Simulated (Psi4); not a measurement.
# PBE/def2-SVP (core potential) run of CHI3 (SMILES IC(I)I)

Aim: the vertical singlet–triplet gap of CHI3 at PBE/def2-SVP (core potential), from 2 runs. 

The calculation is run with Psi4 1.11.

2 further runs of the same task are left out: 2 set aside as unsound or not needed.

### Step 1. The system as given

The species is CHI3 (5 atoms), meant as a singlet with charge 0. As SMILES, `IC(I)I`. The coordinates come from a PBE0-D4/def2-TZVP relaxation.

Bond lengths: I1–C2 2.129 Å, C2–I3 2.129 Å, C2–I4 2.129 Å, C2–H5 1.083 Å. Angles: I1–C2–I3 112.7°, I1–C2–I4 112.7°, I3–C2–I4 112.7°, I1–C2–H5 106.0°, I3–C2–H5 106.0°, I4–C2–H5 106.0°.

### Step 2. The energy at PBE/def2-SVP (core potential)

File job.inp:

```
memory 2200 MB

molecule {
  0 1
  I     -0.690200     1.377780     1.420020
  C      0.062300     0.080160    -0.090840
  I      1.554280    -1.251560     0.639420
  I     -1.484120    -0.923940    -1.155340
  H      0.557720     0.717560    -0.813260
  units angstrom
  symmetry c1
  no_reorient
  no_com
}

set {
  basis def2-SVP
  puream true
  e_convergence 1e-09
  d_convergence 1e-08
  scf_type pk
  dft_radial_points 99
  dft_spherical_points 590
}

e, wfn = energy("pbe", return_wfn=True)
oeprop(wfn, "DIPOLE", "MULLIKEN_CHARGES", "WIBERG_LOWDIN_INDICES", title="PBE")
```

Started as:

```bash
psi4 job.inp job.out -n 1
```

job.out:

```text
[...]
    !!!  WARNING: ECP capability is in beta. Please check occupations closely.  !!!
[...]
  Running in c1 symmetry.
[...]
  Nuclear repulsion =  409.762913653154385
[...]
  Multiplicity = 1
[...]
  Nalpha       = 41
  Nbeta        = 41
[...]
    Number of basis functions: 97
[...]
   @RKS iter   1:  -931.34598078864417   -7.44294e+00   7.55793e-03 ADIIS/DIIS
[...]
   @RKS iter  11:  -931.66763837555095   -1.01181e-11   6.80933e-09 DIIS
[...]
    Orbital Energies [Eh]
    ---------------------
    Doubly Occupied:
       1A    -10.023899     2A     -6.623604     3A     -6.623604
       4A     -6.623603     5A     -4.696116     6A     -4.696115
       7A     -4.696114     8A     -4.678276     9A     -4.678276
      10A     -4.678275    11A     -4.678173    12A     -4.678173
      13A     -4.678172    14A     -1.832782    15A     -1.832586
      16A     -1.832585    17A     -1.827507    18A     -1.827507
      19A     -1.827389    20A     -1.827372    21A     -1.827313
      22A     -1.827312    23A     -1.812815    24A     -1.812809
      25A     -1.812808    26A     -1.812795    27A     -1.812795
      28A     -1.812788    29A     -0.744717    30A     -0.650708
      31A     -0.650707    32A     -0.555453    33A     -0.410883
      34A     -0.371024    35A     -0.371023    36A     -0.257929
[...]
  @RKS Final Energy:  -931.66763837555095
   => Energetics <=
    Nuclear Repulsion Energy =            409.7629136531543850
    One-Electron Energy =               -2423.1627133756383046
    Two-Electron Energy =                1154.1109183806133842
    DFT Exchange-Correlation Energy =     -72.3787570336803299
    Empirical Dispersion Energy =           0.0000000000000000
    VV10 Nonlocal Energy =                  0.0000000000000000
    Total Energy =                       -931.6676383755509505
[...]
 Multipole Moments:
 ------------------------------------------------------------------------------------
     Multipole            Electronic (a.u.)      Nuclear  (a.u.)        Total (a.u.)
 ------------------------------------------------------------------------------------
 L = 1.  Multiply by 2.5417464519 to convert [e a0] to [Debye]
 Dipole X            :         27.6358558          -27.5323270            0.1035288
 Dipole Y            :         35.5551104          -35.4219336            0.1331769
 Dipole Z            :        -40.2966475           40.1457198           -0.1509278
 Magnitude           :                                                    0.2263482
[...]
  Mulliken Charges: (a.u.)
   Center  Symbol    Alpha    Beta     Spin     Total
       1     I    12.44603 12.44603  0.00000  0.10794
       2     C     3.25239  3.25239  0.00000 -0.50478
       3     I    12.44603 12.44603  0.00000  0.10794
       4     I    12.44603 12.44603  0.00000  0.10793
       5     H     0.40951  0.40951  0.00000  0.18097
   Total alpha = 41.00000, Total beta = 41.00000, Total charge =  0.00000
  Wiberg Bond Indices using Orthogonal Lowdin Orbitals:
[...]
```

It took 11 s on 1 thread of Intel Xeon 6975P-C (Granite Rapids), shared host; peak memory 0.96 GiB.

### Step 3. The triplet: energy and forces at UPBE/def2-SVP (core potential)

File chi3.py:

```python
import psi4

psi4.set_memory('2200 MB')
psi4.set_num_threads(1)
psi4.set_output_file('psi4.out', False)

mol = psi4.geometry("""
0 3
I     -1.30428897     2.60362686     2.68344889
C      0.11772994     0.15148045    -0.17166272
I      2.93716352    -2.36510563     1.20832868
I     -2.80458034    -1.74599356    -2.18327618
H      1.05393805     1.35599188    -1.53683867
units au
symmetry c1
""")

psi4.set_options({
    'basis': 'def2-SVP',
    'reference': 'uks',
    'puream': True,
    'e_convergence': 1e-09,
    'd_convergence': 1e-08,
    'scf_type': 'pk',
    'dft_radial_points': 99,
    'dft_spherical_points': 590,
    'maxiter': 100,
})

e_tot, wfn = psi4.gradient("pbe", return_wfn=True)
psi4.oeprop(wfn, "DIPOLE", "WIBERG_LOWDIN_INDICES", "LOWDIN_CHARGES", title="PBE")
print('gradient / Eh bohr^-1')
print(e_tot.np.round(6))
print(f'energy = {wfn.energy():.10f} Eh')
for k, v in sorted(psi4.core.scalar_variables().items()):
    print(f'{k:45s} {v:18.10f}')
```

Started as:

```bash
python chi3.py
```

psi4.out, shortened:

```text
[...]
    !!!  WARNING: ECP capability is in beta. Please check occupations closely.  !!!
[...]
  Running in c1 symmetry.
[...]
  Nuclear repulsion =  409.762913720683116
[...]
  Multiplicity = 3
[...]
  Nalpha       = 42
  Nbeta        = 40
[...]
    Number of basis functions: 97
[...]
   @UKS iter   1:  -931.20590800805769   -7.29854e+00   8.03263e-03 ADIIS/DIIS
[...]
   @UKS iter  16:  -931.56984708375671   -1.13687e-12   5.57496e-09 DIIS
[...]
   @S^2 Observed:                2.001375392E+00
[...]
  @UKS Final Energy:  -931.56984708375671
   => Energetics <=
    Nuclear Repulsion Energy =            409.7629137206831160
    One-Electron Energy =               -2422.7594295052472262
    Two-Electron Energy =                1153.8092609330185496
    DFT Exchange-Correlation Energy =     -72.3825922322112092
    Empirical Dispersion Energy =           0.0000000000000000
    VV10 Nonlocal Energy =                  0.0000000000000000
    Total Energy =                       -931.5698470837567129
[...]
  -Total Gradient:
     Atom            X                  Y                   Z
    ------   -----------------  -----------------  -----------------
       1        0.013270103066    -0.025342258679    -0.027093320032
       2       -0.003301568894    -0.004239304806     0.004812527597
       3       -0.028745875683     0.023872839786    -0.012481440650
       4        0.028134021715     0.017748164171     0.021118277827
       5       -0.009358049018    -0.012037163627     0.013641970815
[...]
 Multipole Moments:
 ------------------------------------------------------------------------------------
     Multipole            Electronic (a.u.)      Nuclear  (a.u.)        Total (a.u.)
 ------------------------------------------------------------------------------------
 L = 1.  Multiply by 2.5417464519 to convert [e a0] to [Debye]
 Dipole X            :         -2.8215803            2.9207425            0.0991622
 Dipole Y            :         -3.6302658            3.7577919            0.1275262
 Dipole Z            :          4.1143141           -4.2588626           -0.1445485
 Magnitude           :                                                    0.2167726
[...]
```

The script printed:

```text
gradient / Eh bohr^-1
[[ 0.01327  -0.025342 -0.027093]
 [-0.003302 -0.004239  0.004813]
 [-0.028746  0.023873 -0.012481]
 [ 0.028134  0.017748  0.021118]
 [-0.009358 -0.012037  0.013642]]
energy = -931.5698470838 Eh
CURRENT ENERGY                                   -931.5698470838
CURRENT REFERENCE ENERGY                         -931.5698470838
DD SOLVATION ENERGY                                 0.0000000000
DFT FUNCTIONAL TOTAL ENERGY                      -931.5698470838
DFT TOTAL ENERGY                                 -931.5698470838
DFT VV10 ENERGY                                     0.0000000000
DFT XC ENERGY                                     -72.3825922322
GRID ELECTRONS ALPHA                               41.9999998541
GRID ELECTRONS BETA                                39.9999998423
GRID ELECTRONS TOTAL                               81.9999996965
NUCLEAR REPULSION ENERGY                          409.7629137207
ONE-ELECTRON ENERGY                             -2422.7594295052
PCM POLARIZATION ENERGY                             0.0000000000
PE ENERGY                                           0.0000000000
SCF ITERATION ENERGY                             -931.5698470838
SCF ITERATIONS                                     16.0000000000
SCF TOTAL ENERGY                                 -931.5698470838
TWO-ELECTRON ENERGY                              1153.8092609330
XC GRID RADIAL POINTS                              99.0000000000
XC GRID SPHERICAL POINTS                          590.0000000000
XC GRID TOTAL POINTS                           260575.0000000000
```

Run time: 26 s. Hardware: 1 thread of Intel Xeon 6975P-C (Granite Rapids), shared host; peak memory 0.95 GiB.

### Step 4. Results

At PBE/def2-SVP (core potential):

```
                                        quantity          value
                           singlet: total energy  -931.66764 Eh
                          singlet: dipole moment         0.58 D
                            singlet: HOMO energy       -6.00 eV
                            singlet: LUMO energy       -3.35 eV
                          singlet: HOMO–LUMO gap        2.66 eV
                           triplet: total energy  -931.56985 Eh
                          triplet: dipole moment         0.55 D
     triplet: HOMO energy (highest over α and β)       -3.40 eV
                                   triplet: ⟨S²⟩          2.001
               triplet: largest force on an atom     2.026 eV/Å
vertical energy of the triplet above the singlet       2.661 eV
```

What this shows: At this shape the triplet lies 2.66 eV (257 kJ/mol) above the singlet.
